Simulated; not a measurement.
# C2H3BF2NaO: the cost of one run

Computed with an electronic-structure code. Level: RKS CAM-B3LYP-D4/def2-SVP.

### 1 Where the work starts

SMILES `C=C(F)B(O)F`, 9 atoms, charge 0, spin multiplicity 1.

Atoms are counted from 1 here; the program's logs count them from 0.

Bond lengths: C1–C2 1.347 Å, C1–H7 1.101 Å, C1–H8 1.099 Å, C2–F3 1.354 Å, C2–B4 1.570 Å, B4–O5 1.355 Å, B4–F6 1.349 Å, O5–H9 0.976 Å. Angles: C2–C1–H7 121.6°, C2–C1–H8 119.4°, H7–C1–H8 119.1°, C1–C2–F3 119.9°, C1–C2–B4 124.6°, F3–C2–B4 115.5°, C2–B4–O5 120.7°, C2–B4–F6 118.9°, O5–B4–F6 120.4°, B4–O5–H9 112.0°.

Geometry (Å):

```csv
atom,x (Å),y (Å),z (Å)
C1,-0.4882,-1.1976,1.0427
C2,0.3755,-0.5131,0.2675
F3,1.6648,-0.9161,0.1746
B4,0.0029,0.7605,-0.5716
O5,0.9349,1.3859,-1.3303
F6,-1.2635,1.2237,-0.5249
H7,-0.1729,-2.0867,1.6103
H8,-1.5325,-0.8630,1.1115
H9,0.5675,2.1601,-1.7968
```

This geometry comes from a loose relaxation at PBE in a small basis, which is not shown.

### 3 Setting up the map

The probe is moved over the plane through the molecule's long axis and the normal of its main plane (x and y are the axes of that plane, centred on the molecule).

- x of the probe's Na atom: 13 values from −5.88 to 5.88 Å
- z of the probe's Na atom: 7 values from −2.94 to 2.94 Å

Nothing else is relaxed (molecule and probe rigid). Energies count from molecule and probe far apart, each relaxed in its own basis (no counterpoise correction). Points are written as (first, second).

The probe Na+ moves over a plane: the plane through the molecule's long axis and the normal of its main plane. The molecule is turned into the frame of its main axes, as the inputs below show.

(The set-up runs are not shown.)

### 4 The run at (−3.92 Å, −2.94 Å)

The input, input.yaml:

```yaml
crystal:
  periodic: [false, false, false]
  atoms:
    - { symbol: C, position_ang: [-1.551392, -1.088249, 0.000228] }
    - { symbol: C, position_ang: [-0.781255, -0.003111, -2.5e-05] }
    - { symbol: F, position_ang: [-1.342115, 1.216086, -0.000214] }
    - { symbol: B, position_ang: [0.781837, -0.02619, -1.5e-05] }
    - { symbol: O, position_ang: [1.491504, 1.10961, 0.000233] }
    - { symbol: F, position_ang: [1.40142, -1.208147, -0.000207] }
    - { symbol: H, position_ang: [-2.641064, -1.01096, 0.000314] }
    - { symbol: H, position_ang: [-1.089065, -2.075499, 0.00038] }
    - { symbol: H, position_ang: [2.447087, 0.969484, 0.000271] }
    - { symbol: Na, position_ang: [-3.92, 0.0, -2.94] }
total_charge: 1
basis:
  gaussian: { orbitals: def2-SVP }
hamiltonian:
  xc: { name: CAM-B3LYP }
  dispersion: d4
output:
  forces: true
```

Started as:

```console
> dft run input.yaml --threads 1 --pin off --max-ram 2560MiB --backend cpu --events-out ev --progress --plain --runs-dir out
```

Q: Estimate wall time and peak memory on 1 thread of Arm Neoverse V1, shared host.

About 6.8 s, with a peak of 0.27 GiB.
